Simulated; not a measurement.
## C3H5BrSi, SMILES C[SiH]1C=C1Br: a ladder of methods at one geometry

Computed with the program's Python interface.

The script, `methods.py`:
```python
from pathlib import Path

import dft as az
import numpy as np

GEOMETRY = """
C    -1.46790    0.02340   -0.42810
Si    0.28650   -0.03120   -0.63040
C     1.10300   -0.70810    0.77840
C     1.42810    0.57130    0.60160
Br    2.21830    1.93920    1.25190
H    -1.98930    0.52070   -1.32690
H    -1.78200    0.68720    0.42030
H    -1.92350   -0.90370   -0.29930
H     0.82950   -0.62900   -1.82630
H     1.38020   -1.52080    1.46200
"""


def main() -> None:
    c3h5brsi = az.Crystal.molecule()
    for line in GEOMETRY.strip().splitlines():
        symbol, *xyz = line.split()
        c3h5brsi = c3h5brsi.atom(symbol, [float(v) for v in xyz])

    calc = c3h5brsi.calculation().basis(gaussian="def2-SVP")

    print("functional    E (Ha)        dipole (D)   HOMO (eV)  LUMO (eV)")
    for name in ["pbe", "lda", "cam_b3lyp", "pbe0", "revpbe"]:
        rep = calc.functional(name).forces().orbitals().run(threads=1, backend="cpu", runs_dir="runs").report
        lines = Path(rep["orbitals_path"]).read_text().splitlines()
        field_of = lambda key: [line.split("=")[1].strip() for line in lines if line.startswith(key)]
        orbitals = [(27.211386 * float(e), s, float(n)) for e, s, n in zip(field_of("Ene="), field_of("Spin="), field_of("Occup="))]
        homo = max(e for e, _, n in orbitals if n > 0.5)
        lumo = min(e for e, _, n in orbitals if n < 0.5)
        dipole = 4.803205 * np.linalg.norm(rep["charge_distribution"]["dipole_moment_e_ang"])
        print(f"{name:10s} {rep['free_energy_ev'] / 27.211386246:14.6f} {dipole:9.3f} {homo:11.3f} {lumo:10.3f}")


if __name__ == "__main__":
    main()
```

```console
$ python methods.py
functional    E (Ha)        dipole (D)   HOMO (eV)  LUMO (eV)
pbe          -2979.694056     1.265      -5.714     -1.063
lda          -2974.572410     1.288      -5.811     -1.267
cam_b3lyp    -2980.440523     1.438      -8.114      1.182
pbe0         -2979.829001     1.427      -6.901     -0.092
revpbe       -2980.075042     1.271      -5.682     -0.994
```

Total energies depend on the basis set; only differences at equal settings carry meaning. The geometry is a force-field or estimated start, not a minimum of this method, and the basis set is short of its limit. A lower total doesn't mark the better method: functionals have no common bound, and MP2 and coupled cluster aren't variational. Levels such as HOMO and LUMO are orbital energies: with these approximate functionals they aren't the ionisation energy and electron affinity, and their gap isn't the fundamental gap. Wall time of the script: 25 s on 1 thread of Arm Neoverse V1, on a shared host, peak memory 0.39 GiB.

(Lines on the test bed's own set-up are left out of the output.)
